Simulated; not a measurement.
**Cs2Al: a trial structure relaxed**

Where does Cs2Al go from the start given, ThAs2 type (P4/nmm, No. 129)?

Program: an electronic-structure code. Level of theory: DFT PBE, scalar-relativistic, plane waves, PAW. These are calculated values, not measurements.

**1. The starting structure**

The structure is tetragonal, space group P4/nmm (No. 129). Conventional cell: a = 4.639 Å, b = 4.639 Å, c = 9.736 Å, α = 90.00°, β = 90.00°, γ = 90.00°. Cs (site symmetry -4m2) has 4 Cs at 3.28 Å and 4 Al at 3.58 Å as nearest neighbours. Cs (site symmetry 4mm) is surrounded by 5 Al at 3.37 to 3.50 Å. Al (site symmetry 4mm) has 9 Cs at 3.37 to 3.58 Å as nearest neighbours.

Structure file:

```
CELL_PARAMETERS angstrom
4.63903 0.00000 0.00000
0.00000 4.63903 0.00000
0.00000 0.00000 9.73560
ATOMIC_POSITIONS crystal
Cs 0.00000 0.00000 0.00000
Cs 0.50000 0.50000 0.00000
Cs 0.50000 0.00000 0.64000
Cs 0.00000 0.50000 0.36000
Al 0.50000 0.00000 0.28000
Al 0.00000 0.50000 0.72000
```

**2. Probe: one point at the start**

input.yaml reads:

```yaml
crystal:
  lattice:
    - [4.6390270868, 0.0, 0.0]
    - [0.0, 4.6390270868, 0.0]
    - [0.0, 0.0, 9.73559894]
  atoms:
    - { symbol: Cs, position: [0.0, 0.0, 0.0] }
    - { symbol: Cs, position: [0.5, 0.5, 0.0] }
    - { symbol: Cs, position: [0.5, 0.0, 0.64] }
    - { symbol: Cs, position: [0.0, 0.5, 0.36] }
    - { symbol: Al, position: [0.5, 0.0, 0.28] }
    - { symbol: Al, position: [0.0, 0.5, 0.72] }
basis:
  ecutwfc: 420
kpoints:
  mp_grid: { grid: [4, 4, 2] }
hamiltonian:
  xc: pbe
scf:
  occupations: { method: gaussian, width: 0.1 }
  lower_state_search: "off"
output:
  forces: true
  stress: true
  eigenvalues: true
```

Started as:

```sh
$ dft run input.yaml --threads 1 --pin off --max-ram 2560MiB --backend cpu --events-out ev --progress --plain --runs-dir out
```

Log, cut to the lines that bear on the results:

```text
Warning: RAYON_NUM_THREADS=1 ignored (pool sized by the plan → 1); use --threads N
[...]
Pseudopotentials: kind: paw
Pseudopotential: Cs, paw, valence charge 9, recommended cutoff 420 eV (normal), Cs.paw
Pseudopotential: Al, paw, valence charge 3, recommended cutoff 420 eV (normal), Al.paw
Functional definition: PBE
[...]
Crystal: 6 atoms, lattice volume = 209.516 Å³
Basis set: ecut = 420 eV, 4097 PW (Γ), exchange–correlation on 64×64×144 points (8 copies of the dense FFT grid, shifted against one another)
Bands: 27, of which v1, the nominal top of the filled ones, is band 21 counted from 1 (20 counted from 0)
Symmetry: 16 space group operations
Space group: P4/nmm (ITA 129), of the structure as read, at distance tolerance 5.9e-5 Å
k-points: 12 of 32
[...]
SCF iter   1: F=—  HF=-23752.174837 eV  |F-HF|=—  |Δ(HF+E_count)|=         —  Δρ=3.28e-3  dr2=6.36e-2  ethr=1.77e-3  ⟨swp⟩=11.7  Hψ=2043  notcnv=0
[...]
SCF iter   7: F=-23752.160873 eV  HF=-23752.160873 eV  |F-HF|=1.19e-8  |Δ(HF+E_count)|=   1.29e-8  Δρ=2.55e-6  dr2=3.66e-8  ethr=2.38e-10  ⟨swp⟩=9.1  Hψ=1593  notcnv=0
[...]
SCF converged after 7 iterations
Free energy (F): -23752.160873 eV
[...]
E sigma→0 (E₀):  -23752.146558 eV
Entropy (-TS):   -0.028631 eV (-4.772 meV/atom)
Fermi energy:    8.010365 eV
[...]
--- Forces (eV/Å), atoms counted from 1 ---
  atom   1  Cs     0.00000000     0.00000000     0.00000000
  atom   2  Cs     0.00000000     0.00000000    -0.00000000
  atom   3  Cs     0.00000000     0.00000000    -0.33384230
  atom   4  Cs     0.00000000     0.00000000     0.33384230
  atom   5  Al     0.00000000     0.00000000    -0.38584185
  atom   6  Al     0.00000000     0.00000000     0.38584185
[...]
--- Stress (GPa, compression-positive) ---
        9.689828       0.000000       0.000000
        0.000000       9.689828       0.000000
        0.000000       0.000000       7.172968
  P = ⅓ Tr σ = 8.8509 GPa (88.509 kbar)
--- Band table (eV; the first three rows and the last of 12) ---
  k-point 0: bands = ["-15.9082", "-14.6696", "-14.6243", "-14.5215", "-3.6526", "-3.6526", "-3.0793", "-1.8863", "-1.5622", "-1.5622", "-1.4742", "-1.2778", "-1.2778", "-1.2545", "-0.6306", "-0.6306", "2.8253", "3.6437", "6.7731", "7.5429", "8.3669", "8.3669", "8.5750", "8.7788", [...]
[...]
```

Wall time 5.8 s (1 thread of AMD EPYC 7R43 (Zen 3), shared host); peak memory 0.47 GiB.

Read-out: pressure 8.9 GPa, largest force 0.39 eV/Å, gap on this mesh none (metal). Stress or forces are large, so a loose relaxation on a coarse mesh comes first.

**3. A loose first relaxation**

input.yaml, as its differences from that of step 2:

```diff
@@ -25 +25,6 @@
   eigenvalues: true
+relax:
+  adjacent_minimum: "off"
+  f_tol: 0.04
+  max_steps: 70
+  cell: { stress_tol: 0.4 }
```

Started as:

```sh
$ dft run input.yaml --threads 1 --pin off --max-ram 2560MiB --backend cpu --events-out ev --progress --plain --runs-dir out
```

Log:

```text
Warning: RAYON_NUM_THREADS=1 ignored (pool sized by the plan → 1); use --threads N
Engine: dft, x86_64-unknown-linux-gnu
[... 4 set-up lines as earlier in the session ...]
  parameter kappa = 0.804
  parameter beta = 0.06672455060314922
  exchange = pbe_x(kappa = kappa, mu = beta*pi^2/3)
  correlation = pbe_c(beta = beta)
Crystal: 6 atoms, lattice volume = 209.516 Å³
Basis set: ecut = 420 eV, 4097 PW (Γ), exchange–correlation on 64×64×144 points (8 copies of the dense FFT grid, shifted against one another)
Bands: 27, of which v1, the nominal top of the filled ones, is band 21 counted from 1 (20 counted from 0)
[... 2 set-up lines as earlier in the session ...]
k-points: 12 of 32
Non-local potential: Cs, projectors of the file, l = 0: 3, l = 1: 2, l = 2: 2, l = 3: 2
Non-local potential: Al, projectors of the file, l = 0: 2, l = 1: 2, l = 2: 1
PAW form: soft (Blöchl's): semilocal exchange-correlation on the pseudo side does not see the compensation charge
PAW one-centre angular grid: Cs, 194 points (default); XC on 64 Gauss nodes
PAW one-centre angular grid: Al, 110 points (default); XC on 64 Gauss nodes
Initial density: superposition of atomic densities (neutral atoms: chi_scale 0, normalization atom), corrected by the library's trained network
Initial wavefunctions: pseudopotential atomic-orbital guess
Functional: x = pbe(κ = 0.804, μ = 0.2195149727645171), c = pbe(β = 0.06672455060314922)
SCF iter   1: F=—  HF=-23752.174837 eV  |F-HF|=—  |Δ(HF+E_count)|=         —  Δρ=3.28e-3  dr2=6.36e-2  ethr=1.77e-3  ⟨swp⟩=11.7  Hψ=2043  notcnv=0
preconditioner: auto → Kerker (q_TF=auto, 2.087 Å⁻¹)  [metal: Δε(μ)=0.092 eV  Ē_g=8.706 eV  σ=0.100 eV  W_gap=0.42  n_scr=38 (ndim 8)  ℏωp=15.0 eV  f_vac=0.000  D(μ)=5.88/eV (n_scr^D=38)]
SCF iter   2: F=—  HF=-23752.165372 eV  |F-HF|=—  |Δ(HF+E_count)|=   9.46e-3  Δρ=2.08e-3  dr2=2.57e-2  ethr=1.51e-4  ⟨swp⟩=1.3  Hψ=425  notcnv=0
SCF iter   3: F=—  HF=-23752.160610 eV  |F-HF|=—  |Δ(HF+E_count)|=   4.76e-3  Δρ=4.59e-4  dr2=6.88e-4  ethr=6.12e-5  ⟨swp⟩=2.4  Hψ=559  notcnv=0
SCF iter   4: F=—  HF=-23752.160691 eV  |F-HF|=—  |Δ(HF+E_count)|=   8.05e-5  Δρ=1.29e-4  dr2=7.05e-5  ethr=1.64e-6  ⟨swp⟩=2.2  Hψ=579  notcnv=0
SCF iter   5: F=—  HF=-23752.160873 eV  |F-HF|=—  |Δ(HF+E_count)|=   1.82e-4  Δρ=3.60e-5  dr2=1.68e-5  ethr=1.68e-7  ⟨swp⟩=2.1  Hψ=533  notcnv=0
SCF iter   6: F=—  HF=-23752.160873 eV  |F-HF|=—  |Δ(HF+E_count)|=   1.32e-7  Δρ=8.85e-6  dr2=7.03e-7  ethr=4.00e-8  ⟨swp⟩=2.2  Hψ=434  notcnv=0
SCF iter   7: F=-23752.160873 eV  HF=-23752.160873 eV  |F-HF|=1.19e-8  |Δ(HF+E_count)|=   1.29e-8  Δρ=2.55e-6  dr2=3.66e-8  ethr=2.38e-10  ⟨swp⟩=9.1  Hψ=1593  notcnv=0
SCF 1 converged in 7 iterations: F = -23752.160873 eV  dr2 = 3.66e-8
relax step   1: F+E_penalty+E_count = -23752.16087306 eV  Δ(F+E_penalty+E_count) = +0.000e0 eV  max|allowed force component| = 3.858e-1 eV/Å  Δτ_max = 0.0000 Å  P = +8.851 GPa  Ω = 209.516 Å³  (7 SCF iters, dr2 threshold 1.00e-7 eV, accepted)
Crystal: 6 atoms, lattice volume = 238.650 Å³
Basis set: ecut = 420 eV, 4701 PW (Γ), exchange–correlation on 64×64×144 points (8 copies of the dense FFT grid, shifted against one another)
Initial density: handed on by an earlier stage of this run
Initial wavefunctions: those handed on with the density
iter 1 solved again at ethr=4.75e-4 eV; its pass at ethr=3.10e-3 eV (dr2=2.00e-1 eV) is discarded
SCF iter   1: F=—  HF=-23753.516870 eV  |F-HF|=—  |Δ(HF+E_count)|=         —  Δρ=3.54e-3  dr2=2.01e-1  ethr=4.75e-4  ⟨swp⟩=1.0  Hψ=2046  notcnv=0
preconditioner: auto → Kerker (q_TF=auto, 2.042 Å⁻¹)  [metal: Δε(μ)=0.015 eV  Ē_g=8.656 eV  σ=0.100 eV  W_gap=0.08  n_scr=38 (ndim 8)  ℏωp=14.0 eV  f_vac=0.000  D(μ)=7.66/eV (n_scr^D=54)]
SCF iter   2: F=—  HF=-23753.493435 eV  |F-HF|=—  |Δ(HF+E_count)|=   2.34e-2  Δρ=2.20e-3  dr2=9.46e-2  ethr=4.75e-4  ⟨swp⟩=1.0  Hψ=324  notcnv=0
SCF iter   3: F=—  HF=-23753.475508 eV  |F-HF|=—  |Δ(HF+E_count)|=   1.79e-2  Δρ=6.09e-4  dr2=2.46e-3  ethr=2.25e-4  ⟨swp⟩=2.3  Hψ=413  notcnv=0
SCF iter   4: F=—  HF=-23753.475376 eV  |F-HF|=—  |Δ(HF+E_count)|=   1.32e-4  Δρ=1.30e-4  dr2=2.10e-4  ethr=5.86e-6  ⟨swp⟩=2.4  Hψ=595  notcnv=0
SCF iter   5: F=—  HF=-23753.475383 eV  |F-HF|=—  |Δ(HF+E_count)|=   7.05e-6  Δρ=4.09e-5  dr2=9.61e-6  ethr=5.01e-7  ⟨swp⟩=2.0  Hψ=363  notcnv=0
SCF iter   6: F=—  HF=-23753.475386 eV  |F-HF|=—  |Δ(HF+E_count)|=   2.90e-6  Δρ=1.37e-5  dr2=9.30e-7  ethr=2.29e-8  ⟨swp⟩=2.8  Hψ=577  notcnv=0
SCF iter   7: F=-23753.475387 eV  HF=-23753.475387 eV  |F-HF|=5.37e-9  |Δ(HF+E_count)|=   6.53e-7  Δρ=3.70e-6  dr2=1.17e-7  ethr=1.43e-9  ⟨swp⟩=7.1  Hψ=1568  notcnv=0
SCF 2 converged in 7 iterations: F = -23753.475387 eV  dr2 = 1.17e-7
relax step   2: F+E_penalty+E_count = -23753.47538679 eV  Δ(F+E_penalty+E_count) = -1.315e0 eV  max|allowed force component| = 2.945e-1 eV/Å  Δτ_max = 0.0567 Å  P = +5.091 GPa  Ω = 238.650 Å³  energy of the carried Pulay correction = -1.486e-3 eV  (7 SCF iters, dr2 threshold 6.00e-7 eV, accepted)
Crystal: 6 atoms, lattice volume = 272.264 Å³
Basis set: ecut = 420 eV, 5299 PW (Γ), exchange–correlation on 64×64×144 points (8 copies of the dense FFT grid, shifted against one another)
iter 1 solved again at ethr=2.40e-4 eV; its pass at ethr=3.10e-3 eV (dr2=1.01e-1 eV) is discarded
SCF iter   1: F=—  HF=-23754.379891 eV  |F-HF|=—  |Δ(HF+E_count)|=         —  Δρ=3.02e-3  dr2=1.01e-1  ethr=2.40e-4  ⟨swp⟩=1.0  Hψ=2071  notcnv=0
preconditioner: auto → Kerker (q_TF=auto, 1.998 Å⁻¹)  [metal: Δε(μ)=0.042 eV  Ē_g=8.606 eV  σ=0.100 eV  W_gap=0.24  n_scr=38 (ndim 8)  ℏωp=13.1 eV  f_vac=0.000  D(μ)=9.09/eV (n_scr^D=56)]
SCF iter   2: F=—  HF=-23754.365183 eV  |F-HF|=—  |Δ(HF+E_count)|=   1.47e-2  Δρ=1.82e-3  dr2=4.30e-2  ethr=2.40e-4  ⟨swp⟩=1.0  Hψ=324  notcnv=0
SCF iter   3: F=—  HF=-23754.355862 eV  |F-HF|=—  |Δ(HF+E_count)|=   9.32e-3  Δρ=4.31e-4  dr2=1.05e-3  ethr=1.02e-4  ⟨swp⟩=2.9  Hψ=566  notcnv=0
SCF iter   4: F=—  HF=-23754.355770 eV  |F-HF|=—  |Δ(HF+E_count)|=   9.14e-5  Δρ=1.12e-4  dr2=1.58e-4  ethr=2.50e-6  ⟨swp⟩=2.0  Hψ=528  notcnv=0
SCF iter   5: F=—  HF=-23754.355757 eV  |F-HF|=—  |Δ(HF+E_count)|=   1.37e-5  Δρ=3.49e-5  dr2=8.02e-6  ethr=3.75e-7  ⟨swp⟩=2.2  Hψ=498  notcnv=0
SCF iter   6: F=—  HF=-23754.355756 eV  |F-HF|=—  |Δ(HF+E_count)|=   3.35e-7  Δρ=1.04e-5  dr2=6.31e-7  ethr=1.91e-8  ⟨swp⟩=2.1  Hψ=579  notcnv=0
SCF iter   7: F=-23754.355757 eV  HF=-23754.355757 eV  |F-HF|=2.03e-8  |Δ(HF+E_count)|=   3.85e-7  Δρ=3.10e-6  dr2=7.64e-8  ethr=1.43e-9  ⟨swp⟩=7.8  Hψ=1615  notcnv=0
SCF 3 converged in 7 iterations: F = -23754.355757 eV  dr2 = 7.64e-8
relax step   3: F+E_penalty+E_count = -23754.35575690 eV  Δ(F+E_penalty+E_count) = -8.804e-1 eV  max|allowed force component| = 1.715e-1 eV/Å  Δτ_max = 0.0898 Å  P = +2.853 GPa  Ω = 272.264 Å³  energy of the carried Pulay correction = -2.980e-3 eV  (7 SCF iters, dr2 threshold 6.00e-7 eV, accepted)
[... 12 lines left out ...]
relax step   4: F+E_penalty+E_count = -23754.82888510 eV  Δ(F+E_penalty+E_count) = -4.731e-1 eV  max|allowed force component| = 1.496e-1 eV/Å  Δτ_max = 0.1272 Å  P = +1.254 GPa  Ω = 309.624 Å³  energy of the carried Pulay correction = -4.417e-3 eV  (7 SCF iters, dr2 threshold 6.00e-7 eV, accepted)
[... 12 lines left out ...]
relax step   5: F+E_penalty+E_count = -23755.01132302 eV  Δ(F+E_penalty+E_count) = -1.824e-1 eV  max|allowed force component| = 2.358e-2 eV/Å  Δτ_max = 0.0678 Å  P = +0.281 GPa  Ω = 344.249 Å³  energy of the carried Pulay correction = -5.582e-3 eV  (7 SCF iters, dr2 threshold 6.00e-7 eV, accepted)
[... 11 lines left out ...]
relax step   6: F+E_penalty+E_count = -23755.03551553 eV  Δ(F+E_penalty+E_count) = -2.419e-2 eV  max|allowed force component| = 5.898e-3 eV/Å  Δτ_max = 0.0309 Å  P = +0.036 GPa  Ω = 357.688 Å³  energy of the carried Pulay correction = -5.997e-3 eV  (6 SCF iters, dr2 threshold 4.74e-7 eV, accepted)
[... 12 lines left out ...]
relax step   7: F+E_penalty+E_count = -23755.04041222 eV  Δ(F+E_penalty+E_count) = -4.897e-3 eV  max|allowed force component| = 5.268e-3 eV/Å  Δτ_max = 0.0028 Å  P = -0.036 GPa  Ω = 362.192 Å³  energy of the carried Pulay correction = -6.132e-3 eV  (7 SCF iters, accepted)
[... 12 lines left out ...]
relax step   8: F+E_penalty+E_count = -23755.04223576 eV  Δ(F+E_penalty+E_count) = -1.824e-3 eV  max|allowed force component| = 3.087e-3 eV/Å  Δτ_max = 0.0048 Å  P = -0.035 GPa  Ω = 362.509 Å³  energy of the carried Pulay correction = -6.141e-3 eV  (7 SCF iters, accepted)
Basis set: ecut = 420 eV, 7145 PW (Γ), exchange–correlation on 80×80×150 points (8 copies of the dense FFT grid, shifted against one another)
Initial wavefunctions: pseudopotential atomic-orbital guess (no wavefunctions were taken with the density)
iter 1 solved again at ethr=1.65e-5 eV; its pass at ethr=3.10e-3 eV (dr2=6.92e-3 eV) is discarded
SCF iter   1: F=—  HF=-23755.137977 eV  |F-HF|=—  |Δ(HF+E_count)|=         —  Δρ=6.38e-4  dr2=5.74e-4  ethr=1.65e-5  ⟨swp⟩=2.8  Hψ=2482  notcnv=0
preconditioner: auto → Kerker (q_TF=auto, 1.905 Å⁻¹)  [metal: Δε(μ)=0.051 eV  Ē_g=8.520 eV  σ=0.100 eV  W_gap=0.28  n_scr=38 (ndim 8)  ℏωp=11.4 eV  f_vac=0.000  D(μ)=13.10/eV (n_scr^D=116)]
SCF iter   2: F=—  HF=-23755.138820 eV  |F-HF|=—  |Δ(HF+E_count)|=   8.43e-4  Δρ=3.42e-4  dr2=1.91e-4  ethr=1.37e-6  ⟨swp⟩=2.0  Hψ=501  notcnv=0
SCF iter   3: F=—  HF=-23755.139163 eV  |F-HF|=—  |Δ(HF+E_count)|=   3.44e-4  Δρ=1.78e-5  dr2=3.85e-6  ethr=4.55e-7  ⟨swp⟩=2.0  Hψ=534  notcnv=0
SCF iter   4: F=—  HF=-23755.139133 eV  |F-HF|=—  |Δ(HF+E_count)|=   3.04e-5  Δρ=5.60e-6  dr2=6.43e-7  ethr=9.17e-9  ⟨swp⟩=2.0  Hψ=407  notcnv=0
SCF iter   5: F=—  HF=-23755.139133 eV  |F-HF|=—  |Δ(HF+E_count)|=   7.63e-8  Δρ=2.17e-6  dr2=1.38e-7  ethr=1.53e-9  ⟨swp⟩=2.1  Hψ=383  notcnv=0
SCF iter   6: F=—  HF=-23755.139133 eV  |F-HF|=—  |Δ(HF+E_count)|=   7.70e-9  Δρ=6.56e-7  dr2=9.28e-9  ethr=3.28e-10  ⟨swp⟩=2.3  Hψ=427  notcnv=0
SCF iter   7: F=-23755.139133 eV  HF=-23755.139133 eV  |F-HF|=1.16e-10  |Δ(HF+E_count)|=  8.66e-10  Δρ=2.40e-7  dr2=5.50e-10  ethr=9.14e-12  ⟨swp⟩=7.2  Hψ=1444  notcnv=0
SCF 9 converged in 7 iterations: F = -23755.139133 eV  dr2 = 5.50e-10
relax step   9: F+E_penalty+E_count = -23755.13913318 eV  Δ(F+E_penalty+E_count) = -9.690e-2 eV  max|allowed force component| = 3.777e-3 eV/Å  Δτ_max = 0.0000 Å  P = +0.195 GPa  Ω = 362.509 Å³  stress off target by 2.57e-1 GPa  SCF on the basis re-selected at this cell (its energy is not comparable with the rows above)  (7 SCF iters)
basis re-selected at this cell: Δ(F+E_penalty+E_count) = -9.690e-2 eV, ΔP = +0.230 GPa vs the last step (what re-selecting the basis moved, of the pressure what is left beyond the Pulay correction that the steps carried, after the strain that the cell walked since its last selection, with what the two solves' SCF thresholds leave and, on support functions, any second-order correction that the steps lacked; it is no measure of the basis error at this ecutwfc). The dense FFT grid was sized anew with the basis: this SCF ran on 40×40×75 points, the steps before it on 32×32×72, so part of this shift can come from that change (see relax.cell in the input reference). This SCF's stress stands 2.57e-1 GPa from its target on what of the cell is left free (relax.cell.stress_tol is 4.00e-1 GPa) and its largest allowed force component is 3.78e-3 eV/Å (relax.f_tol is 4.00e-2 eV/Å): within both
SCF converged after 7 iterations
Free energy (F): -23755.139133 eV
Harris-Foulkes:  -23755.139133 eV  (|F-HF|=1.16e-10)
Internal energy: -23755.073795 eV  (E = F + TS)
E sigma→0 (E₀):  -23755.106464 eV
Entropy (-TS):   -0.065338 eV (-10.890 meV/atom)
Fermi energy:    3.700005 eV
--- Per-component energies (eV) ---
  E_band       = -287.121999
  E_kinetic    = 603.158453
  E_local      = -1341.517398  (includes V_loc(G=0)·N_el)
  E_nonlocal   = 143.729007
  E_hartree    = 475.049326
  E_xc         = -768.139637
  E_vxc        = -552.328714  (∫ρ·V_xc dr)
  E_paw        = -21201.331148  (= ΣΔE_a)
  E_vpaw       = -90.261848  (= ΣTr[D̂ρ^β])
  E_aug_tail   = -0.000009  (compensation charges beyond the density's cutoff)
  E_ewald      = -1666.022388
  E_smearing   = -0.065338  (= −TS)
  E_closure    = -0.000000  (closes the sum)
  Σ components = -23755.139133   (vs F -23755.139133, Δ=0.00e0)
--- Forces (eV/Å), atoms counted from 1 ---
  atom   1  Cs     0.00000000     0.00000000    -0.00000000
  atom   2  Cs    -0.00000000     0.00000000     0.00000000
  atom   3  Cs    -0.00000000     0.00000000     0.00377749
  atom   4  Cs     0.00000000     0.00000000    -0.00377749
  atom   5  Al    -0.00000000     0.00000000    -0.00062914
  atom   6  Al     0.00000000     0.00000000     0.00062914
  max |Σ_I F_I| component: 3.25e-19 eV/Å
--- Stress (GPa, compression-positive) ---
        0.257381      -0.000000      -0.000000
       -0.000000       0.257381      -0.000000
       -0.000000      -0.000000       0.071402
  P = ⅓ Tr σ = 0.1954 GPa (1.954 kbar)
--- Band table (eV; the first three rows and the last of 12) ---
  k-point 0: bands = ["-19.5180", "-19.3520", "-19.3085", "-19.2914", "-6.7351", "-6.7351", "-6.4464", "-6.2097", "-6.1567", "-6.1567", "-6.0953", "-6.0754", "-6.0543", "-6.0543", "-5.9337", "-5.9337", "-0.9253", "-0.5383", "2.7429", "3.3566", "3.9055", "3.9055", "4.5312", "4.5312", "4.5528", "4.6245", "4.9601"]
  k-point 1: bands = ["-19.5180", "-19.3520", "-19.3087", "-19.2912", "-6.7349", "-6.7349", "-6.4489", "-6.1593", "-6.1593", "-6.1590", "-6.1264", "-6.0953", "-6.0514", "-6.0514", "-5.9343", "-5.9343", "-0.7930", "-0.6630", "2.8404", "2.9245", "3.9827", "3.9827", "4.4256", "4.4256", "4.7978", "5.1573", "5.4943"]
  k-point 2: bands = ["-19.4937", "-19.3762", "-19.3054", "-19.2934", "-6.6558", "-6.6302", "-6.4071", "-6.2327", "-6.1736", "-6.1425", "-6.1387", "-6.0873", "-6.0807", "-6.0708", "-6.0619", "-6.0508", "-0.7529", "-0.4869", "3.0119", "3.3386", "3.5141", "3.7181", "3.9407", "4.3809", "4.7771", "5.2956", "5.6792"]
  k-point 11: bands = ["-19.4331", "-19.4331", "-19.2979", "-19.2979", "-6.9146", "-6.9146", "-6.2944", "-6.2944", "-6.1598", "-6.1598", "-6.1505", "-6.1505", "-6.0758", "-6.0758", "-5.8362", "-5.8362", "-0.5004", "-0.5004", "3.1511", "3.1511", "3.8006", "3.8006", "3.8326", "3.8326", "4.9419", "4.9419", "5.7022"]
--- Relaxed structure (8 steps of the walk, 8 accepted, 1 SCFs on fresh bases) ---
  F+E_penalty+E_count = -23755.13913318 eV   max|allowed force component| = 3.777e-3 eV/Å   (the final SCF, on the basis selected at the relaxed cell)
  cell:  # Å, volume = 362.5087 Å³
    - [5.738555548991348, -2.406847346434639e-33, 0.0]
    - [-2.406847346434639e-33, 5.738555548991348, 0.0]
    - [0.0, 0.0, 11.008121488176787]
  atoms:
    - { symbol: Cs, position: [8.730213888073507e-36, 4.094821684344075e-36, -2.3757805235100855e-19] }
    - { symbol: Cs, position: [0.49999999999999994, 0.49999999999999994, -2.375780523510082e-19] }
    - { symbol: Cs, position: [0.49999999999999994, 3.162337538404352e-36, 0.6260879827907813] }
    - { symbol: Cs, position: [2.6406869871974686e-35, 0.49999999999999994, 0.3739120172092188] }
    - { symbol: Al, position: [0.49999999999999994, 3.243423116312419e-37, 0.24778481239202324] }
    - { symbol: Al, position: [-4.6894492556679677e-35, 0.49999999999999994, 0.752215187607977] }
```

Run time: 54 s. Hardware: 1 thread of AMD EPYC 7R43 (Zen 3), shared host; peak memory 0.58 GiB.

Relaxation path:

```
step  E - E(step 1) (eV/cell)  largest force component (eV/Å)  pressure (GPa)  volume (Å³)
   1                   0.0000                          0.3858            8.85       209.52
   2                  -1.3145                          0.2945            5.09       238.65
   3                  -2.1949                          0.1715            2.85       272.26
   4                  -2.6680                          0.1496            1.25       309.62
   5                  -2.8504                          0.0236            0.28       344.25
   6                  -2.8746                          0.0059            0.04       357.69
   7                  -2.8795                          0.0053           -0.04       362.19
   8                  -2.8814                          0.0031           -0.03       362.51
   9                  -2.9783                          0.0038            0.20       362.51
```

Step 1 is the start. Step 9 repeats the geometry before it on a plane-wave basis chosen anew for that cell, so its energy need not be comparable with the rows above.

|  | before | after | change |
| --- | --- | --- | --- |
| a (Å) | 4.639 | 5.739 | +23.7 % |
| b (Å) | 4.639 | 5.739 | +23.7 % |
| c (Å) | 9.736 | 11.008 | +13.1 % |
| volume (Å³/atom) | 34.92 | 60.42 | +73.0 % |
| shortest distance (Å) | 3.280 | 3.959 | +20.7 % |
| space group (0.01 Å) | P4/nmm | P4/nmm | same |

Forces and stress were held to the start's 16 operations: a distortion of lower symmetry was not tested.

(Continued in part 2 of 2.)
